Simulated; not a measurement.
# HfBr2: what a guessed cell relaxes into

Aim: relax a trial structure of HfBr2 and see where it ends.

Computed with an electronic-structure code (DFT PBE, scalar-relativistic, plane waves, PAW, unless a step's input says otherwise).

### 1 Starting point

Symmetry: P6/mmm, No. 191, hexagonal system. The conventional cell has a = 4.334 Å, b = 4.334 Å, c = 4.513 Å, α = 90.00°, β = 90.00°, γ = 120.00°. Hf (site symmetry 6/mmm) has 12 Br at 3.37 Å as nearest neighbours. Br (site symmetry -6m2) has 3 Br at 2.50 Å and 6 Hf at 3.37 Å as nearest neighbours.

Structure file:

```
CELL_PARAMETERS angstrom
4.33425 0.00000 0.00000
-2.16712 3.75357 0.00000
0.00000 0.00000 4.51338
ATOMIC_POSITIONS crystal
Hf 0.00000 0.00000 0.00000
Br 0.33333 0.66667 0.50000
Br 0.66667 0.33333 0.50000
```

Recipe of the guess: species swapped into a database cell of TaB2 (P6/mmm, No. 191), with Hf on the Ta sites and Br on the B sites. Lengths come from tabulated atomic sizes and are only a guess.

### 2 Probe: one point on a coarse mesh

Contents of input.yaml:

```yaml
crystal:
  lattice:
    - [4.33424597, 0.0, 0.0]
    - [-2.16712298, 3.75356712, 0.0]
    - [0.0, 0.0, 4.51338204]
  atoms:
    - { symbol: Hf, position: [0.0, 0.0, 0.0] }
    - { symbol: Br, position: [0.33333333, 0.66666667, 0.5] }
    - { symbol: Br, position: [0.66666667, 0.33333333, 0.5] }
basis:
  ecutwfc: 420
kpoints:
  mp_grid: { grid: [6, 6, 4] }
hamiltonian:
  xc: pbe
scf:
  occupations: { method: gaussian, width: 0.1 }
  lower_state_search: "off"
output:
  forces: true
  stress: true
  eigenvalues: true
```

Launch:

```console
dft run input.yaml --threads 1 --pin off --max-ram 2560MiB --backend cpu --events-out ev --progress --plain --runs-dir out
```

Standard output (excerpt; [...] marks lines left out):

```text
Warning: RAYON_NUM_THREADS=1 ignored (pool sized by the plan → 1); use --threads N
[...]
Pseudopotentials: kind: paw
Pseudopotential: Hf, paw, valence charge 26, recommended cutoff 420 eV (normal), Hf.paw
Pseudopotential: Br, paw, valence charge 7, recommended cutoff 420 eV (normal), Br.paw
Functional definition: PBE
[...]
Crystal: 3 atoms, lattice volume = 73.428 Å³
Basis set: ecut = 420 eV, 1461 PW (Γ), exchange–correlation on 60×60×64 points (8 copies of the dense FFT grid, shifted against one another)
Bands: 24, of which v1, the nominal top of the filled ones, is band 20 counted from 1 (19 counted from 0)
Symmetry: 24 space group operations
Space group: P6/mmm (ITA 191), of the structure as read, at distance tolerance 4.2e-5 Å
k-points: 21 of 144
[...]
SCF iter   1: F=—  HF=-21282.610581 eV  |F-HF|=—  |Δ(HF+E_count)|=         —  Δρ=1.29e-2  dr2=2.86e-1  ethr=1.77e-3  ⟨swp⟩=5.8  Hψ=1991  notcnv=0
[...]
SCF iter   9: F=-21282.567007 eV  HF=-21282.567007 eV  |F-HF|=1.15e-8  |Δ(HF+E_count)|=   4.05e-8  Δρ=4.73e-6  dr2=1.34e-8  ethr=1.11e-10  ⟨swp⟩=4.0  Hψ=1690  notcnv=0
the search or the solves at the SCF's close seem to have found levels that the self-consistency loop had missed (the run counts 1). By its estimate they hold 5.68e-10 electrons. The energies and the density leave them out; if the run goes on with those levels, later outputs use [...]
SCF converged after 9 iterations
Free energy (F): -21282.567007 eV
[...]
E sigma→0 (E₀):  -21282.553967 eV
Entropy (-TS):   -0.026079 eV (-8.693 meV/atom)
Fermi energy:    11.922089 eV
[...]
--- Forces (eV/Å), atoms counted from 1 ---
  atom   1  Hf     0.00000000    -0.00000000     0.00000000
  atom   2  Br     0.00000000     0.00000000     0.00000000
  atom   3  Br    -0.00000000    -0.00000000    -0.00000000
[...]
--- Stress (GPa, compression-positive) ---
       22.883521       0.000000       0.000000
        0.000000      22.883521      -0.000000
        0.000000      -0.000000      -8.490523
  P = ⅓ Tr σ = 12.4255 GPa (124.255 kbar)
--- Band table (eV; the first three rows and the last of 21) ---
  k-point 0: bands = ["-52.4209", "-21.0172", "-20.9230", "-20.9230", "-7.6333", "-2.6180", "-2.4060", "-2.4060", "-2.3928", "-2.3928", "-2.3846", "-2.3818", "-2.3634", "4.1547", "4.1547", "5.0829", "8.7933", "8.8714", "8.8714", "9.3835", "10.8902", "12.3013", "12.3013", "12.3305"]
[...]
```

Wall time 5 s (1 thread of Intel Xeon Platinum 8259CL at 2.50GHz (Skylake/Cascade Lake), shared host); peak memory 0.41 GiB.

The probe gives pressure 12.4 GPa, largest force 0.00 eV/Å, gap on this mesh none (metal). A guess like this is first relaxed loosely on the coarse mesh.

### 3 A loose first relaxation

input.yaml: that of step 2 with these lines changed.

```diff
@@ -22 +22,6 @@
   eigenvalues: true
+relax:
+  adjacent_minimum: "off"
+  f_tol: 0.04
+  max_steps: 70
+  cell: { stress_tol: 0.4 }
```

Launch:

```console
dft run input.yaml --threads 1 --pin off --max-ram 2560MiB --backend cpu --events-out ev --progress --plain --runs-dir out
```

Standard output:

```text
Warning: RAYON_NUM_THREADS=1 ignored (pool sized by the plan → 1); use --threads N
Engine: dft, x86_64-unknown-linux-gnu
[... 4 set-up lines as earlier in the session ...]
  parameter kappa = 0.804
  parameter beta = 0.06672455060314922
  exchange = pbe_x(kappa = kappa, mu = beta*pi^2/3)
  correlation = pbe_c(beta = beta)
Crystal: 3 atoms, lattice volume = 73.428 Å³
Basis set: ecut = 420 eV, 1461 PW (Γ), exchange–correlation on 60×60×64 points (8 copies of the dense FFT grid, shifted against one another)
Bands: 24, of which v1, the nominal top of the filled ones, is band 20 counted from 1 (19 counted from 0)
[... 2 set-up lines as earlier in the session ...]
k-points: 21 of 144
Non-local potential: Hf, projectors of the file, l = 0: 3, l = 1: 2, l = 2: 2, l = 3: 3
Non-local potential: Br, projectors of the file, l = 0: 2, l = 1: 2, l = 2: 2
PAW form: soft (Blöchl's): semilocal exchange-correlation on the pseudo side does not see the compensation charge
PAW one-centre angular grid: Hf, 590 points (default); XC on 64 Gauss nodes
PAW one-centre angular grid: Br, 110 points (default); XC on 64 Gauss nodes
Initial density: superposition of atomic densities (neutral atoms: chi_scale 0, normalization atom), corrected by the library's trained network
Initial wavefunctions: pseudopotential atomic-orbital guess
Functional: x = pbe(κ = 0.804, μ = 0.2195149727645171), c = pbe(β = 0.06672455060314922)
SCF iter   1: F=—  HF=-21282.610579 eV  |F-HF|=—  |Δ(HF+E_count)|=         —  Δρ=1.29e-2  dr2=2.86e-1  ethr=1.77e-3  ⟨swp⟩=5.8  Hψ=1991  notcnv=0
preconditioner: auto → Kerker (q_TF=auto, 2.466 Å⁻¹)  [metal: Δε(μ)=0.045 eV  Ē_g=11.003 eV  σ=0.100 eV  W_gap=0.24  n_scr=20 (ndim 8)  ℏωp=24.5 eV  f_vac=0.000  D(μ)=4.92/eV (n_scr^D=58)]
SCF iter   2: F=—  HF=-21282.573232 eV  |F-HF|=—  |Δ(HF+E_count)|=   3.73e-2  Δρ=4.89e-3  dr2=3.19e-2  ethr=7.15e-4  ⟨swp⟩=1.4  Hψ=682  notcnv=0
SCF iter   3: F=—  HF=-21282.567956 eV  |F-HF|=—  |Δ(HF+E_count)|=   5.28e-3  Δρ=1.90e-3  dr2=3.73e-3  ethr=7.98e-5  ⟨swp⟩=2.1  Hψ=778  notcnv=0
SCF iter   4: F=—  HF=-21282.567431 eV  |F-HF|=—  |Δ(HF+E_count)|=   5.25e-4  Δρ=9.75e-4  dr2=1.34e-3  ethr=9.32e-6  ⟨swp⟩=2.0  Hψ=842  notcnv=0
SCF iter   5: F=—  HF=-21282.567014 eV  |F-HF|=—  |Δ(HF+E_count)|=   4.17e-4  Δρ=3.94e-4  dr2=1.49e-4  ethr=3.35e-6  ⟨swp⟩=2.1  Hψ=832  notcnv=0
SCF iter   6: F=—  HF=-21282.567012 eV  |F-HF|=—  |Δ(HF+E_count)|=   2.32e-6  Δρ=1.34e-4  dr2=1.07e-5  ethr=3.73e-7  ⟨swp⟩=2.1  Hψ=933  notcnv=0
SCF iter   7: F=—  HF=-21282.567007 eV  |F-HF|=—  |Δ(HF+E_count)|=   4.67e-6  Δρ=3.84e-5  dr2=1.03e-6  ethr=2.68e-8  ⟨swp⟩=2.0  Hψ=913  notcnv=0
SCF iter   8: F=—  HF=-21282.567007 eV  |F-HF|=—  |Δ(HF+E_count)|=   6.84e-8  Δρ=9.39e-6  dr2=4.13e-8  ethr=2.50e-10  ⟨swp⟩=4.4  Hψ=2723  notcnv=0
SCF iter   9: F=-21282.567007 eV  HF=-21282.567007 eV  |F-HF|=1.16e-8  |Δ(HF+E_count)|=   4.00e-8  Δρ=4.68e-6  dr2=1.32e-8  ethr=1.03e-10  ⟨swp⟩=4.0  Hψ=1654  notcnv=0
the search or the solves at the SCF's close seem to have found levels that the self-consistency loop had missed (the run counts 1). By its estimate they hold 5.68e-10 electrons. The energies and the density leave them out; if the run goes on with those levels, later outputs use occupations computed again with them
SCF 1 converged in 9 iterations: F = -21282.567007 eV  dr2 = 1.32e-8
relax step   1: F+E_penalty+E_count = -21282.56700697 eV  Δ(F+E_penalty+E_count) = +0.000e0 eV  max|allowed force component| = 5.674e-16 eV/Å  Δτ_max = 0.0000 Å  P = +12.426 GPa  Ω = 73.428 Å³  (9 SCF iters, dr2 threshold 1.00e-7 eV, accepted)
Crystal: 3 atoms, lattice volume = 78.485 Å³
Basis set: ecut = 420 eV, 1545 PW (Γ), exchange–correlation on 60×60×64 points (8 copies of the dense FFT grid, shifted against one another)
Initial density: handed on by an earlier stage of this run
Initial wavefunctions: those handed on with the density
SCF iter   1: F=—  HF=-21283.893238 eV  |F-HF|=—  |Δ(HF+E_count)|=         —  Δρ=2.48e-2  dr2=1.57e0  ethr=3.10e-3  ⟨swp⟩=7.1  Hψ=2453  notcnv=0
preconditioner: auto → Kerker (q_TF=auto, 2.438 Å⁻¹)  [metal: Δε(μ)=0.081 eV  Ē_g=10.937 eV  σ=0.100 eV  W_gap=0.40  n_scr=20 (ndim 8)  ℏωp=23.7 eV  f_vac=0.000  D(μ)=1.93/eV (n_scr^D=8)]
SCF iter   2: F=—  HF=-21283.638538 eV  |F-HF|=—  |Δ(HF+E_count)|=   2.55e-1  Δρ=6.99e-3  dr2=1.35e-1  ethr=3.10e-3  ⟨swp⟩=2.0  Hψ=793  notcnv=0
preconditioner: auto → Resta (q_TF=auto, 2.438 Å⁻¹)  ε∞=5.7  [insulator: Δε(μ)=0.111 eV  Ē_g=10.917 eV  σ=0.100 eV  W_gap=0.56  n_scr=20 (ndim 8)  ℏωp=23.7 eV  f_vac=0.000  D(μ)=3.52/eV (n_scr^D=26)  ε∞_Penn≈5.7]
SCF iter   3: F=—  HF=-21283.614986 eV  |F-HF|=—  |Δ(HF+E_count)|=   2.36e-2  Δρ=4.00e-3  dr2=1.31e-2  ethr=3.37e-4  ⟨swp⟩=2.1  Hψ=775  notcnv=0
SCF iter   4: F=—  HF=-21283.609514 eV  |F-HF|=—  |Δ(HF+E_count)|=   5.47e-3  Δρ=2.53e-3  dr2=5.99e-3  ethr=3.29e-5  ⟨swp⟩=2.3  Hψ=874  notcnv=0
SCF iter   5: F=—  HF=-21283.609911 eV  |F-HF|=—  |Δ(HF+E_count)|=   3.98e-4  Δρ=1.41e-3  dr2=4.22e-3  ethr=1.50e-5  ⟨swp⟩=2.0  Hψ=924  notcnv=0
SCF iter   6: F=—  HF=-21283.609936 eV  |F-HF|=—  |Δ(HF+E_count)|=   2.50e-5  Δρ=1.43e-3  dr2=4.30e-3  ethr=1.05e-5  ⟨swp⟩=2.2  Hψ=784  notcnv=0
SCF iter   7: F=—  HF=-21283.609637 eV  |F-HF|=—  |Δ(HF+E_count)|=   2.99e-4  Δρ=8.68e-4  dr2=1.59e-3  ethr=1.05e-5  ⟨swp⟩=1.0  Hψ=561  notcnv=0
SCF iter   8: F=—  HF=-21283.609468 eV  |F-HF|=—  |Δ(HF+E_count)|=   1.69e-4  Δρ=1.39e-4  dr2=2.51e-5  ethr=3.97e-6  ⟨swp⟩=2.1  Hψ=699  notcnv=0
SCF iter   9: F=—  HF=-21283.609426 eV  |F-HF|=—  |Δ(HF+E_count)|=   4.25e-5  Δρ=4.97e-5  dr2=4.19e-6  ethr=6.27e-8  ⟨swp⟩=2.0  Hψ=818  notcnv=0
SCF iter  10: F=—  HF=-21283.609425 eV  |F-HF|=—  |Δ(HF+E_count)|=   9.58e-7  Δρ=7.42e-6  dr2=5.65e-8  ethr=7.50e-10  ⟨swp⟩=4.9  Hψ=2768  notcnv=0
SCF iter  11: F=-21283.609424 eV  HF=-21283.609424 eV  |F-HF|=1.38e-7  |Δ(HF+E_count)|=   2.24e-7  Δρ=1.82e-6  dr2=2.45e-9  ethr=1.41e-10  ⟨swp⟩=4.2  Hψ=1859  notcnv=0
the search or the solves at the SCF's close seem to have found levels that the self-consistency loop had missed (the run counts 1). By its estimate they hold under 1e-12 electrons; where the run keeps them, the occupations were computed again with them
SCF 2 converged in 11 iterations: F = -21283.609424 eV  dr2 = 2.45e-9
relax step   2: F+E_penalty+E_count = -21283.60942421 eV  Δ(F+E_penalty+E_count) = -1.042e0 eV  max|allowed force component| = 7.278e-16 eV/Å  Δτ_max = 0.0000 Å  P = +6.329 GPa  Ω = 78.485 Å³  energy of the carried Pulay correction = -7.124e-4 eV  (11 SCF iters, dr2 threshold 3.00e-7 eV, accepted)
Crystal: 3 atoms, lattice volume = 80.577 Å³
Basis set: ecut = 420 eV, 1567 PW (Γ), exchange–correlation on 60×60×64 points (8 copies of the dense FFT grid, shifted against one another)
iter 1 solved again at ethr=9.17e-4 eV; its pass at ethr=3.10e-3 eV (dr2=3.67e-1 eV) is discarded
SCF iter   1: F=—  HF=-21284.566538 eV  |F-HF|=—  |Δ(HF+E_count)|=         —  Δρ=1.32e-2  dr2=3.74e-1  ethr=9.17e-4  ⟨swp⟩=1.1  Hψ=3268  notcnv=0
preconditioner: auto → Kerker (q_TF=auto, 2.428 Å⁻¹)  [metal: Δε(μ)=0.007 eV  Ē_g=10.737 eV  σ=0.100 eV  W_gap=0.04  n_scr=20 (ndim 8)  ℏωp=23.4 eV  f_vac=0.000  D(μ)=7.41/eV (n_scr^D=94)]
SCF iter   2: F=—  HF=-21284.522630 eV  |F-HF|=—  |Δ(HF+E_count)|=   4.39e-2  Δρ=6.66e-3  dr2=1.16e-1  ethr=9.17e-4  ⟨swp⟩=1.1  Hψ=513  notcnv=0
SCF iter   3: F=—  HF=-21284.505807 eV  |F-HF|=—  |Δ(HF+E_count)|=   1.68e-2  Δρ=1.52e-3  dr2=3.09e-3  ethr=2.90e-4  ⟨swp⟩=2.1  Hψ=664  notcnv=0
SCF iter   4: F=—  HF=-21284.506633 eV  |F-HF|=—  |Δ(HF+E_count)|=   8.26e-4  Δρ=1.03e-3  dr2=7.23e-4  ethr=7.73e-6  ⟨swp⟩=2.5  Hψ=1169  notcnv=0
SCF iter   5: F=—  HF=-21284.506271 eV  |F-HF|=—  |Δ(HF+E_count)|=   3.62e-4  Δρ=2.79e-4  dr2=6.97e-5  ethr=1.81e-6  ⟨swp⟩=3.5  Hψ=1145  notcnv=0
SCF iter   6: F=—  HF=-21284.506260 eV  |F-HF|=—  |Δ(HF+E_count)|=   1.09e-5  Δρ=1.16e-4  dr2=1.27e-5  ethr=1.74e-7  ⟨swp⟩=2.0  Hψ=882  notcnv=0
SCF iter   7: F=—  HF=-21284.506269 eV  |F-HF|=—  |Δ(HF+E_count)|=   8.53e-6  Δρ=3.93e-5  dr2=2.27e-6  ethr=3.18e-8  ⟨swp⟩=2.1  Hψ=838  notcnv=0
SCF iter   8: F=-21284.506269 eV  HF=-21284.506269 eV  |F-HF|=7.45e-8  |Δ(HF+E_count)|=   4.81e-7  Δρ=1.03e-5  dr2=1.27e-7  ethr=7.50e-10  ⟨swp⟩=5.6  Hψ=3060  notcnv=0
SCF 3 converged in 8 iterations: F = -21284.506269 eV  dr2 = 1.27e-7
relax step   3: F+E_penalty+E_count = -21284.50626900 eV  Δ(F+E_penalty+E_count) = -8.968e-1 eV  max|allowed force component| = 7.286e-16 eV/Å  Δτ_max = 0.0000 Å  P = +2.195 GPa  Ω = 80.577 Å³  energy of the carried Pulay correction = -1.028e-3 eV  (8 SCF iters, dr2 threshold 3.00e-7 eV, accepted)
[... from here on, the SCF cycles and remarks between the steps are left out ...]
relax step   4: F+E_penalty+E_count = -21285.21630524 eV  Δ(F+E_penalty+E_count) = -7.100e-1 eV  max|allowed force component| = 2.035e-16 eV/Å  Δτ_max = 0.0000 Å  P = -0.041 GPa  Ω = 79.970 Å³  energy of the carried Pulay correction = -9.928e-4 eV  (8 SCF iters, dr2 threshold 3.00e-7 eV, accepted)
relax step   5: F+E_penalty+E_count = -21285.84904934 eV  Δ(F+E_penalty+E_count) = -6.327e-1 eV  max|allowed force component| = 6.291e-16 eV/Å  Δτ_max = 0.0000 Å  P = -1.535 GPa  Ω = 78.225 Å³  energy of the carried Pulay correction = -8.080e-4 eV  (9 SCF iters, dr2 threshold 3.00e-7 eV, accepted)
relax step   6: F+E_penalty+E_count = -21286.34871660 eV  Δ(F+E_penalty+E_count) = -4.997e-1 eV  max|allowed force component| = 7.093e-16 eV/Å  Δτ_max = 0.0000 Å  P = -1.439 GPa  Ω = 75.250 Å³  energy of the carried Pulay correction = -4.490e-4 eV  (9 SCF iters, dr2 threshold 3.00e-7 eV, accepted)
relax step   7: F+E_penalty+E_count = -21286.63181135 eV  Δ(F+E_penalty+E_count) = -2.831e-1 eV  max|allowed force component| = 4.688e-16 eV/Å  Δτ_max = 0.0000 Å  P = +0.611 GPa  Ω = 71.837 Å³  energy of the carried Pulay correction = -1.078e-5 eV  (8 SCF iters, dr2 threshold 3.00e-7 eV, accepted)
relax step   8: F+E_penalty+E_count = -21286.66559642 eV  Δ(F+E_penalty+E_count) = -3.379e-2 eV  max|allowed force component| = 5.921e-16 eV/Å  Δτ_max = 0.0000 Å  P = +0.476 GPa  Ω = 72.165 Å³  energy of the carried Pulay correction = -7.069e-5 eV  (8 SCF iters, dr2 threshold 3.00e-7 eV, accepted)
relax step   9: F+E_penalty+E_count = -21286.66696677 eV  Δ(F+E_penalty+E_count) = -1.370e-3 eV  max|allowed force component| = 3.932e-16 eV/Å  Δτ_max = 0.0000 Å  P = -0.012 GPa  Ω = 72.867 Å³  energy of the carried Pulay correction = -1.716e-4 eV  (6 SCF iters, dr2 threshold 3.00e-7 eV, accepted)
relax step  10: F+E_penalty+E_count = -21286.68872380 eV  Δ(F+E_penalty+E_count) = -2.176e-2 eV  max|allowed force component| = 3.932e-16 eV/Å  Δτ_max = 0.0000 Å  P = +0.530 GPa  Ω = 72.867 Å³  stress off target by 7.46e-1 GPa  SCF on the basis re-selected at this cell (its energy is not comparable with the rows above)  (7 SCF iters)
relax step  11: F+E_penalty+E_count = -21286.69047672 eV  Δ(F+E_penalty+E_count) = -1.753e-3 eV  max|allowed force component| = 2.961e-16 eV/Å  Δτ_max = 0.0000 Å  P = +0.086 GPa  Ω = 73.611 Å³  energy of the carried Pulay correction = -9.378e-5 eV  (6 SCF iters, dr2 threshold 3.00e-7 eV, accepted)
iter 1 solved again at ethr=3.08e-8 eV; its pass at ethr=3.10e-3 eV (dr2=1.23e-5 eV) is discarded
SCF iter   1: F=—  HF=-21286.690577 eV  |F-HF|=—  |Δ(HF+E_count)|=         —  Δρ=1.64e-5  dr2=1.52e-7  ethr=3.08e-8  ⟨swp⟩=4.7  Hψ=3849  notcnv=0
preconditioner: auto → Kerker (q_TF=auto, 2.465 Å⁻¹)  [metal: Δε(μ)=0.032 eV  Ē_g=10.853 eV  σ=0.100 eV  W_gap=0.18  n_scr=26 (ndim 8)  ℏωp=24.5 eV  f_vac=0.000  D(μ)=3.46/eV (n_scr^D=32)]
SCF iter   2: F=—  HF=-21286.690563 eV  |F-HF|=—  |Δ(HF+E_count)|=   1.42e-5  Δρ=1.06e-5  dr2=7.60e-8  ethr=3.80e-10  ⟨swp⟩=2.1  Hψ=895  notcnv=0
SCF iter   3: F=—  HF=-21286.690563 eV  |F-HF|=—  |Δ(HF+E_count)|=   4.05e-8  Δρ=2.54e-6  dr2=9.69e-9  ethr=1.90e-10  ⟨swp⟩=2.6  Hψ=834  notcnv=0
SCF iter   4: F=-21286.690563 eV  HF=-21286.690563 eV  |F-HF|=3.27e-10  |Δ(HF+E_count)|=   1.72e-9  Δρ=1.15e-6  dr2=9.59e-10  ethr=4.80e-12  ⟨swp⟩=3.8  Hψ=2384  notcnv=0
SCF 12 converged in 4 iterations: F = -21286.690563 eV  dr2 = 9.59e-10
relax step  12: F+E_penalty+E_count = -21286.69056274 eV  Δ(F+E_penalty+E_count) = -8.602e-5 eV  max|allowed force component| = 2.837e-16 eV/Å  Δτ_max = 0.0000 Å  P = +0.085 GPa  Ω = 73.611 Å³  stress off target by 1.44e-1 GPa  SCF on the basis re-selected at this cell (its energy is not comparable with the rows above)  (4 SCF iters)
basis re-selected at this cell: Δ(F+E_penalty+E_count) = -8.602e-5 eV, ΔP = -0.001 GPa vs the last step (what re-selecting the basis moved, of the pressure what is left beyond the Pulay correction that the steps carried, after the strain that the cell walked since its last selection, with what the two solves' SCF thresholds leave and, on support functions, any second-order correction that the steps lacked; it is no measure of the basis error at this ecutwfc). This SCF's stress stands 1.44e-1 GPa from its target on what of the cell is left free (relax.cell.stress_tol is 4.00e-1 GPa) and its largest allowed force component is 2.84e-16 eV/Å (relax.f_tol is 4.00e-2 eV/Å): within both
SCF converged after 4 iterations
Free energy (F): -21286.690563 eV
Harris-Foulkes:  -21286.690563 eV  (|F-HF|=3.27e-10)
Internal energy: -21286.673270 eV  (E = F + TS)
E sigma→0 (E₀):  -21286.681916 eV
Entropy (-TS):   -0.017293 eV (-5.764 meV/atom)
Fermi energy:    11.423229 eV
--- Per-component energies (eV) ---
  E_band       = -187.767253
  E_kinetic    = 683.981111
  E_local      = -7244.504770  (includes V_loc(G=0)·N_el)
  E_nonlocal   = -1104.215916
  E_hartree    = 3270.180664
  E_xc         = -825.279122
  E_vxc        = -468.645726  (∫ρ·V_xc dr)
  E_paw        = -11418.576320  (= ΣΔE_a)
  E_vpaw       = 1405.257331  (= ΣTr[D̂ρ^β])
  E_aug_tail   = -0.000001  (compensation charges beyond the density's cutoff)
  E_ewald      = -4648.258916
  E_smearing   = -0.017293  (= −TS)
  E_closure    = -0.000000  (closes the sum)
  Σ components = -21286.690563   (vs F -21286.690563, Δ=0.00e0)
--- Forces (eV/Å), atoms counted from 1 ---
  atom   1  Hf     0.00000000     0.00000000     0.00000000
  atom   2  Br     0.00000000    -0.00000000     0.00000000
  atom   3  Br    -0.00000000     0.00000000    -0.00000000
  max |Σ_I F_I| component: 3.70e-17 eV/Å
--- Stress (GPa, compression-positive) ---
        0.143699       0.000000       0.000000
        0.000000       0.143699       0.000000
        0.000000       0.000000      -0.031647
  P = ⅓ Tr σ = 0.0853 GPa (0.853 kbar)
--- Band table (eV; the first three rows and the last of 21) ---
  k-point 0: bands = ["-52.8852", "-21.6180", "-21.6180", "-20.8624", "-6.0095", "-4.0124", "-2.9668", "-2.9568", "-2.8709", "-2.8709", "-2.7832", "-2.7832", "-2.7114", "4.9220", "4.9220", "7.8236", "7.8236", "8.4891", "8.8174", "10.3136", "11.1248", "12.8006", "12.8006", "13.3867"]
  k-point 1: bands = ["-52.8783", "-21.6026", "-21.6026", "-21.0199", "-5.6434", "-3.7114", "-2.9665", "-2.9595", "-2.8746", "-2.8746", "-2.7724", "-2.7724", "-2.7299", "5.4246", "5.4246", "5.8479", "7.8083", "7.8083", "8.3181", "10.3808", "12.0621", "12.0621", "12.8333", "12.8767"]
  k-point 2: bands = ["-52.8714", "-21.5871", "-21.5871", "-21.1734", "-5.2132", "-3.3625", "-2.9680", "-2.9662", "-2.8782", "-2.8782", "-2.7614", "-2.7614", "-2.7453", "4.0619", "6.0995", "6.0995", "6.8048", "7.7249", "7.7249", "11.0158", "11.0158", "12.8552", "12.8552", "13.6299"]
  k-point 20: bands = ["-52.8714", "-21.5883", "-21.5883", "-21.1725", "-4.4168", "-4.4168", "-2.9670", "-2.9667", "-2.8740", "-2.8740", "-2.7616", "-2.7616", "-2.7480", "5.2205", "5.3707", "5.3707", "7.1930", "7.1930", "10.3566", "10.4263", "12.1079", "12.1079", "12.2463", "12.2463"]
--- Relaxed structure (10 steps of the walk, 10 accepted, 2 SCFs on fresh bases) ---
  F+E_penalty+E_count = -21286.69056274 eV   max|allowed force component| = 2.837e-16 eV/Å   (the final SCF, on the basis selected at the relaxed cell)
  cell:  # Å, volume = 73.6111 Å³
    - [5.130099228210592, -3.4168159810499586e-9, -8.084058080920591e-18]
    - [-2.5650496111462466, 4.442796257273724, 4.042029035797401e-18]
    - [-8.418175338262298e-18, 4.27272567486685e-33, 3.2296907642564774]
  atoms:
    - { symbol: Hf, position: [3.954530645641819e-34, -1.3112382970059936e-34, 0.0] }
    - { symbol: Br, position: [0.33333333333333326, 0.6666666666666666, 0.49999999999999994] }
    - { symbol: Br, position: [0.6666666666666666, 0.33333333333333326, 0.49999999999999994] }
```

Run time: 50 s. Hardware: 1 thread of Intel Xeon Platinum 8259CL at 2.50GHz (Skylake/Cascade Lake), shared host; peak memory 0.43 GiB.

The steps of the relaxation:

| step | E - E(step 1) (eV/cell) | largest force component (eV/Å) | pressure (GPa) | volume (Å³) |
| --- | --- | --- | --- | --- |
| 1 | 0.0000 | 0.0000 | 12.43 | 73.43 |
| 2 | -1.0424 | 0.0000 | 6.33 | 78.49 |
| 3 | -1.9393 | 0.0000 | 2.20 | 80.58 |
| 4 | -2.6493 | 0.0000 | -0.04 | 79.97 |
| 5 | -3.2820 | 0.0000 | -1.53 | 78.23 |
| 6 | -3.7817 | 0.0000 | -1.44 | 75.25 |
| 7 | -4.0648 | 0.0000 | 0.61 | 71.84 |
| 8 | -4.0986 | 0.0000 | 0.48 | 72.17 |
| 9 | -4.1000 | 0.0000 | -0.01 | 72.87 |
| 10 | -4.1217 | 0.0000 | 0.53 | 72.87 |
| 11 | -4.1235 | 0.0000 | 0.09 | 73.61 |
| 12 | -4.1236 | 0.0000 | 0.09 | 73.61 |

Step 1 is the start. Steps 10, 12 each repeat the geometry before them on a plane-wave basis chosen anew, so the energy can jump there without any move.

|  | before | after | change |
| --- | --- | --- | --- |
| a (Å) | 4.334 | 5.130 | +18.4 % |
| b (Å) | 4.334 | 5.130 | +18.4 % |
| c (Å) | 4.513 | 3.230 | -28.4 % |
| volume (Å³/atom) | 24.48 | 24.54 | +0.2 % |
| shortest distance (Å) | 2.502 | 2.962 | +18.4 % |
| space group (0.01 Å) | P6/mmm | P6/mmm | same |

The run keeps the 24 symmetry operations of the start, so it could not have lowered the symmetry.

(Part 1 of 2 ends here.)
